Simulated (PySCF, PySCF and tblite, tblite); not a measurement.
# C7H10O: telling isomers apart by computed NMR

Aim: see whether computed shieldings tell isomers of C7H10O apart.

Programs: PySCF 2.14.0 with density-fitted response routines of our own, and tblite 0.8.0. All values are computed, except where a source is named. Atoms count from 0 throughout.

## Step 1: The molecule as given

18 atoms, charge 0, multiplicity 1; geometry from: MMFF94s geometry. This is the first candidate.

Bonds of the start (Å): C0–C1 1.21, C0–H8 1.06, C1–C2 1.46, C2–C3 1.54, C2–C7 1.54, C2–H9 1.10, C3–C4 1.53, C3–H10 1.09, C3–H11 1.11, C4–C5 1.53, C4–H12 1.09, C4–H13 1.09, C5–H14 1.10, C5–H15 1.08, C5–O6 1.43, C7–H16 1.09, C7–H17 1.10, O6–C7 1.43.

## Step 2: GFN2-xTB relaxation, isomer A, conformer 1

The job: settings as JSON, then the geometry in Å.

```
{"job": {"xc": "GFN2-xTB", "basis": "xTB", "kind": "relax"}, "charge": 0, "multiplicity": 1}
C      3.376600    -0.336000    -0.185900
C      2.208800    -0.200200     0.111200
C      0.807100    -0.052600     0.504600
C     -0.076900    -1.079200    -0.221500
C     -1.555900    -0.833500     0.072400
C     -1.922600     0.616800    -0.232000
O     -1.090600     1.508400     0.519200
C      0.299300     1.369000     0.192900
H      4.397800    -0.451600    -0.453200
H      0.692300    -0.217300     1.586300
H      0.094800    -1.047600    -1.298400
H      0.189200    -2.103700     0.109800
H     -2.180500    -1.507000    -0.521800
H     -1.749300    -1.045600     1.119800
H     -2.960400     0.815300     0.058300
H     -1.823100     0.845900    -1.285200
H      0.850000     2.106700     0.780100
H      0.434500     1.618400    -0.868300
```

On the command line:

```console
OMP_NUM_THREADS=1 python ens_run.py task.json out
```

This one command runs the whole study; its stages follow in the order run.

Standard output:

```text
step      E/eV     max force
  0    -655.44848    1.288
  1    -655.44755    3.276
  2    -655.49229    0.489
  3    -655.50202    0.396
  4    -655.51526    0.208
  5    -655.52213    0.165
  6    -655.52441    0.131
  7    -655.52607    0.115
  8    -655.52733    0.079
  9    -655.52829    0.084
 10    -655.52895    0.056
 11    -655.52955    0.069
 12    -655.53020    0.082
 13    -655.53094    0.079
 14    -655.53167    0.080
 15    -655.53229    0.052
 16    -655.53277    0.051
 17    -655.53314    0.042
 18    -655.53342    0.043
 19    -655.53362    0.029
 20    -655.53362    0.029
 21    -655.53370    0.023
 22    -655.53383    0.069
 23    -655.53380    0.132
 24    -655.53390    0.018
 25    -655.53393    0.016
 26    -655.53401    0.046
 27    -655.53405    0.032
 28    -655.53407    0.012
 29    -655.53410    0.021
 30    -655.53412    0.030
 31    -655.53415    0.025
 32    -655.53418    0.013
 33    -655.53421    0.016
 34    -655.53424    0.027
 35    -655.53427    0.026
 36    -655.53431    0.014
 37    -655.53433    0.013
 38    -655.53435    0.018
 39    -655.53437    0.015
 40    -655.53439    0.010
 41    -655.53440    0.008
 42    -655.53441    0.012
 43    -655.53442    0.009
 44    -655.53443    0.006
 45    -655.53444    0.009
 46    -655.53445    0.016
 47    -655.53446    0.015
 48    -655.53447    0.008
 49    -655.53448    0.005
 50    -655.53448    0.006
 51    -655.53448    0.005
 52    -655.53449    0.005
 53    -655.53449    0.005
 54    -655.53449    0.007
 55    -655.53450    0.007
 56    -655.53450    0.005
 57    -655.53451    0.005
 58    -655.53451    0.007
 59    -655.53452    0.007
 60    -655.53452    0.004
```

Gain 0.086 eV; displacement 0.05 Å root mean square.

GFN2-xTB relaxation, isomer A, conformer 2:

The job: settings as JSON, then the geometry in Å.

```
{"job": {"xc": "GFN2-xTB", "basis": "xTB", "kind": "relax"}, "charge": 0, "multiplicity": 1}
C      2.939400     0.145800     0.687200
C      1.949300     0.019100    -0.007800
C      0.762700    -0.154100    -0.843600
C     -0.188600     1.057800    -0.707100
C     -0.976900     0.999000     0.616500
C     -1.640700    -0.359300     0.785800
O     -0.665200    -1.399200     0.736400
C      0.023900    -1.452200    -0.511900
H      3.798600     0.260900     1.303900
H      1.091400    -0.201800    -1.884100
H      0.360100     1.994500    -0.766700
H     -0.905100     1.038300    -1.531200
H     -0.296700     1.185700     1.456200
H     -1.727400     1.792500     0.621000
H     -2.403200    -0.526500     0.024600
H     -2.131900    -0.405500     1.776600
H     -0.715200    -1.684600    -1.294800
H      0.716900    -2.304100    -0.472700
```

Standard output:

```text
step      E/eV     max force
  0    -655.39365    1.793
  1    -655.36451    4.490
  2    -655.44460    0.330
  3    -655.45265    0.292
  4    -655.46920    0.212
  5    -655.47413    0.170
  6    -655.47743    0.109
  7    -655.47856    0.085
  8    -655.47949    0.060
  9    -655.48007    0.062
 10    -655.48060    0.064
 11    -655.48121    0.077
 12    -655.48200    0.076
 13    -655.48281    0.066
 14    -655.48346    0.067
 15    -655.48400    0.069
 16    -655.48457    0.061
 17    -655.48522    0.068
 18    -655.48588    0.091
 19    -655.48655    0.096
 20    -655.48733    0.078
 21    -655.48825    0.071
 22    -655.48911    0.074
 23    -655.48976    0.053
 24    -655.49028    0.052
 25    -655.49082    0.053
 26    -655.49137    0.055
 27    -655.49182    0.048
 28    -655.49217    0.037
 29    -655.49217    0.037
 30    -655.49232    0.034
 31    -655.49270    0.037
 32    -655.49273    0.121
 33    -655.49289    0.034
 34    -655.49312    0.052
 35    -655.49328    0.062
 36    -655.49347    0.040
 37    -655.49368    0.037
 38    -655.49389    0.038
 39    -655.49404    0.036
 40    -655.49415    0.023
 41    -655.49424    0.021
 42    -655.49435    0.031
 43    -655.49445    0.032
 44    -655.49453    0.022
 45    -655.49460    0.025
 46    -655.49468    0.029
 47    -655.49477    0.037
 48    -655.49485    0.029
 49    -655.49492    0.019
 50    -655.49500    0.024
 51    -655.49511    0.034
 52    -655.49524    0.040
 53    -655.49536    0.027
 54    -655.49546    0.021
 55    -655.49554    0.026
 56    -655.49563    0.028
 57    -655.49570    0.020
 58    -655.49574    0.015
 59    -655.49577    0.014
 60    -655.49579    0.015
 61    -655.49581    0.013
 62    -655.49583    0.010
 63    -655.49585    0.011
 64    -655.49588    0.015
 65    -655.49590    0.014
 66    -655.49592    0.011
 67    -655.49594    0.013
 68    -655.49596    0.016
 69    -655.49599    0.016
 70    -655.49601    0.011
 71    -655.49602    0.009
 72    -655.49603    0.008
 73    -655.49604    0.009
 74    -655.49605    0.009
 75    -655.49606    0.006
 76    -655.49606    0.005
 77    -655.49607    0.005
 78    -655.49607    0.005
 79    -655.49607    0.004
 80    -655.49607    0.003
```

Relaxing gained 0.102 eV and moved the atoms by 0.11 Å on average (rms).

## Step 3: Shieldings, isomer A, conformer 1: B97-2/pcSseg-1 in dichloromethane

The job: settings as JSON, then the geometry in Å.

```
{"job": {"xc": "B97-2", "basis": "pcSseg-1", "solvent": "dichloromethane", "kind": "nmr", "pop": true}, "charge": 0, "multiplicity": 1}
C      3.334607    -0.318462    -0.166237
C      2.187644    -0.204305     0.155292
C      0.789001    -0.068217     0.508803
C     -0.076544    -1.089116    -0.243951
C     -1.545527    -0.838413     0.088920
C     -1.894206     0.619383    -0.214348
O     -1.071240     1.512428     0.501656
C      0.287299     1.348891     0.175748
H      4.344466    -0.420128    -0.430920
H      0.675560    -0.229067     1.587773
H      0.085410    -0.972500    -1.319019
H      0.214644    -2.104096     0.033310
H     -2.190176    -1.498029    -0.493380
H     -1.719415    -1.030946     1.149785
H     -2.917194     0.850693     0.089735
H     -1.792641     0.805427    -1.296101
H      0.830653     2.096596     0.757928
H      0.448900     1.546178    -0.896649
```

Standard output:

```text
coarse grid: 14888 points
cycle   1  E = -347.6181052960  dE =  1.081e+00  |g| = 6.127e-01  |ddm| = 3.940e+00
cycle   2  E = -347.5771431184  dE =  4.096e-02  |g| = 7.932e-01  |ddm| = 1.367e+00
cycle   3  E = -347.6933425873  dE = -1.162e-01  |g| = 1.143e-01  |ddm| = 8.445e-01
cycle   4  E = -347.6957484255  dE = -2.406e-03  |g| = 3.479e-02  |ddm| = 1.208e-01
cycle   5  E = -347.6959618562  dE = -2.134e-04  |g| = 1.931e-02  |ddm| = 3.749e-02
cycle   6  E = -347.6960478235  dE = -8.597e-05  |g| = 4.816e-03  |ddm| = 1.639e-02
cycle   7  E = -347.6960531746  dE = -5.351e-06  |g| = 9.316e-04  |ddm| = 3.970e-03
final grid: 143384 points
cycle   8  E = -347.7505873235  dE = -8.794e-05  |g| = 6.321e-03  |ddm| = 6.117e-02
cycle   9  E = -347.7505793178  dE =  8.006e-06  |g| = 9.332e-03  |ddm| = 1.262e-02
cycle  10  E = -347.7505942780  dE = -1.496e-05  |g| = 4.651e-04  |ddm| = 7.480e-03
cycle  11  E = -347.7505943128  dE = -3.477e-08  |g| = 2.364e-04  |ddm| = 7.893e-04
cycle  12  E = -347.7505943258  dE = -1.301e-08  |g| = 7.511e-05  |ddm| = 2.748e-04
cycle  13  E = -347.7505943269  dE = -1.132e-09  |g| = 2.915e-05  |ddm| = 6.803e-05
cycle  14  E = -347.7505943271  dE = -1.953e-10  |g| = 7.298e-06  |ddm| = 2.579e-05
converged SCF energy = -347.7505943271

GIAO shielding tensors (ppm)
atom      isotropic    diamagn.    paramagn.     s11        s22        s33       span
  0 C      113.042     256.774    -143.731     41.485     45.470    252.173    210.688
  1 C       97.778     258.217    -160.439     -6.726      2.579    297.480    304.206
  2 C      156.194     248.795     -92.601    144.952    152.177    171.452     26.500
  3 C      151.671     247.070     -95.399    142.731    152.013    160.268     17.537
  4 C      156.839     248.387     -91.548    149.176    157.746    163.595     14.419
  5 C      115.432     244.284    -128.851     91.370    102.259    152.667     61.297
  6 O      284.614     396.511    -111.897    234.496    299.270    320.075     85.579
  7 C      111.441     243.826    -132.385     85.295     98.671    150.357     65.062
  8 H       30.051      34.375      -4.325     24.685     24.720     40.746     16.061
  9 H       29.252      29.352      -0.100     24.904     29.051     33.801      8.898
 10 H       30.275      31.068      -0.793     27.025     29.467     34.332      7.307
 11 H       29.606      30.060      -0.453     24.941     28.577     35.302     10.361
 12 H       30.316      29.149       1.167     26.042     27.727     37.179     11.137
 13 H       30.187      30.046       0.141     26.528     28.146     35.887      9.359
 14 H       27.721      27.747      -0.026     23.217     26.702     33.244     10.027
 15 H       28.274      29.280      -1.006     23.741     27.599     33.483      9.742
 16 H       27.558      28.677      -1.119     22.849     28.052     31.773      8.924
 17 H       28.356      29.712      -1.356     23.852     29.004     32.212      8.360
```

Run time: 61 s. Hardware: 1 thread of AMD EPYC, shared host; peak memory 1 GiB.

This run: HOMO -7.01 eV, LUMO 1.15 eV; dipole 1.66 D.

## Step 4: Single-point energy, isomer A, conformer 1: B3LYP/def2-SVP in dichloromethane

The job, as its differences from that of step 3:

```diff
@@ -1,2 +1,2 @@
-{"job": {"xc": "B97-2", "basis": "pcSseg-1", "solvent": "dichloromethane", "kind": "nmr", "pop": true}, "charge": 0, "multiplicity": 1}
+{"job": {"xc": "B3LYP", "basis": "def2-SVP", "solvent": "dichloromethane", "kind": "sp"}, "charge": 0, "multiplicity": 1}
 C      3.334607    -0.318462    -0.166237
```

Standard output:

```text
coarse grid: 14888 points
cycle   1  E = -347.4980761069  dE =  1.023e+00  |g| = 6.276e-01  |ddm| = 4.674e+00
cycle   2  E = -347.4443454428  dE =  5.373e-02  |g| = 8.402e-01  |ddm| = 1.887e+00
cycle   3  E = -347.5802880099  dE = -1.359e-01  |g| = 1.201e-01  |ddm| = 1.223e+00
cycle   4  E = -347.5830568463  dE = -2.769e-03  |g| = 3.894e-02  |ddm| = 1.594e-01
cycle   5  E = -347.5833271958  dE = -2.703e-04  |g| = 2.218e-02  |ddm| = 5.181e-02
cycle   6  E = -347.5834445547  dE = -1.174e-04  |g| = 5.460e-03  |ddm| = 2.346e-02
cycle   7  E = -347.5834515385  dE = -6.984e-06  |g| = 1.120e-03  |ddm| = 5.762e-03
final grid: 143384 points
cycle   8  E = -347.6611008300  dE = -6.035e-05  |g| = 6.757e-03  |ddm| = 5.123e-02
cycle   9  E = -347.6610920835  dE =  8.747e-06  |g| = 9.400e-03  |ddm| = 1.543e-02
cycle  10  E = -347.6611116784  dE = -1.959e-05  |g| = 1.035e-03  |ddm| = 9.208e-03
cycle  11  E = -347.6611118765  dE = -1.981e-07  |g| = 3.836e-04  |ddm| = 1.452e-03
cycle  12  E = -347.6611119056  dE = -2.906e-08  |g| = 1.589e-04  |ddm| = 4.708e-04
cycle  13  E = -347.6611119115  dE = -5.883e-09  |g| = 4.612e-05  |ddm| = 1.794e-04
cycle  14  E = -347.6611119119  dE = -4.792e-10  |g| = 8.115e-06  |ddm| = 5.875e-05
converged SCF energy = -347.6611119119
```

It took 28 s on 1 thread of AMD EPYC, shared host; peak memory 0.66 GiB.

Key values: HOMO -6.89 eV, LUMO 1.19 eV; dipole 1.53 D.

## Step 5: Shieldings, isomer A, conformer 2: B97-2/pcSseg-1 in dichloromethane

The job: settings as JSON, then the geometry in Å.

```
{"job": {"xc": "B97-2", "basis": "pcSseg-1", "solvent": "dichloromethane", "kind": "nmr", "pop": false}, "charge": 0, "multiplicity": 1}
C      2.793793     0.170871     0.784403
C      1.879385     0.024420     0.026936
C      0.753055    -0.144861    -0.872617
C     -0.217242     1.040584    -0.755772
C     -0.892658     1.005189     0.612817
C     -1.559786    -0.355515     0.812885
O     -0.633378    -1.412526     0.709658
C     -0.007553    -1.445307    -0.547775
H      3.603230     0.293944     1.440005
H      1.134976    -0.214691    -1.898483
H      0.320899     1.980535    -0.892560
H     -0.973251     0.959697    -1.541782
H     -0.139509     1.147736     1.389799
H     -1.638967     1.796235     0.695813
H     -2.360885    -0.487974     0.066181
H     -1.991378    -0.438895     1.812379
H     -0.758412    -1.618691    -1.337749
H      0.678923    -2.294433    -0.515794
```

Standard output:

```text
coarse grid: 14888 points
cycle   1  E = -347.6149086094  dE =  1.086e+00  |g| = 6.214e-01  |ddm| = 3.904e+00
cycle   2  E = -347.5691175375  dE =  4.579e-02  |g| = 8.130e-01  |ddm| = 1.297e+00
cycle   3  E = -347.6932237657  dE = -1.241e-01  |g| = 1.077e-01  |ddm| = 8.133e-01
cycle   4  E = -347.6953215860  dE = -2.098e-03  |g| = 3.022e-02  |ddm| = 1.027e-01
cycle   5  E = -347.6955059879  dE = -1.844e-04  |g| = 1.254e-02  |ddm| = 3.657e-02
cycle   6  E = -347.6955336979  dE = -2.771e-05  |g| = 6.215e-03  |ddm| = 1.394e-02
cycle   7  E = -347.6955431057  dE = -9.408e-06  |g| = 9.334e-04  |ddm| = 4.494e-03
final grid: 143384 points
cycle   8  E = -347.7489374078  dE = -8.544e-05  |g| = 6.249e-03  |ddm| = 5.071e-02
cycle   9  E = -347.7489286824  dE =  8.725e-06  |g| = 9.396e-03  |ddm| = 1.142e-02
cycle  10  E = -347.7489442668  dE = -1.558e-05  |g| = 6.206e-04  |ddm| = 6.889e-03
cycle  11  E = -347.7489442932  dE = -2.636e-08  |g| = 5.261e-04  |ddm| = 8.450e-04
cycle  12  E = -347.7489443584  dE = -6.529e-08  |g| = 1.183e-04  |ddm| = 4.400e-04
cycle  13  E = -347.7489443617  dE = -3.219e-09  |g| = 2.376e-05  |ddm| = 1.093e-04
cycle  14  E = -347.7489443618  dE = -1.306e-10  |g| = 5.022e-06  |ddm| = 2.671e-05
converged SCF energy = -347.7489443618

GIAO shielding tensors (ppm)
atom      isotropic    diamagn.    paramagn.     s11        s22        s33       span
  0 C      113.101     257.196    -144.095     39.651     45.509    254.143    214.492
  1 C       95.530     264.462    -168.932    -10.242      3.588    293.244    303.486
  2 C      156.758     246.487     -89.729    147.135    151.865    171.274     24.140
  3 C      154.470     246.775     -92.305    145.592    153.941    163.877     18.285
  4 C      160.174     248.264     -88.090    147.871    165.634    167.017     19.146
  5 C      114.995     243.840    -128.845     90.542    102.202    152.240     61.698
  6 O      297.328     396.856     -99.528    255.159    308.713    328.112     72.953
  7 C      112.001     243.435    -131.435     90.489    103.700    141.813     51.324
  8 H       29.991      34.831      -4.840     24.509     24.614     40.851     16.342
  9 H       29.209      28.507       0.702     24.233     27.736     35.657     11.424
 10 H       29.830      29.833      -0.003     25.764     27.689     36.037     10.273
 11 H       30.033      30.893      -0.860     26.736     27.558     35.805      9.069
 12 H       29.540      30.698      -1.158     25.787     29.073     33.759      7.972
 13 H       30.503      29.451       1.052     26.283     27.681     37.544     11.261
 14 H       28.265      29.124      -0.859     23.351     27.744     33.698     10.347
 15 H       27.637      28.270      -0.633     23.175     26.593     33.144      9.969
 16 H       28.063      29.565      -1.502     23.558     27.336     33.294      9.736
 17 H       27.653      28.511      -0.858     23.589     26.674     32.696      9.106
```

It took 54 s on 1 thread of AMD EPYC, shared host; peak memory 1 GiB.

This run: HOMO -6.98 eV, LUMO 1.10 eV; dipole 2.30 D.

(Continued in part 2 of 4.)
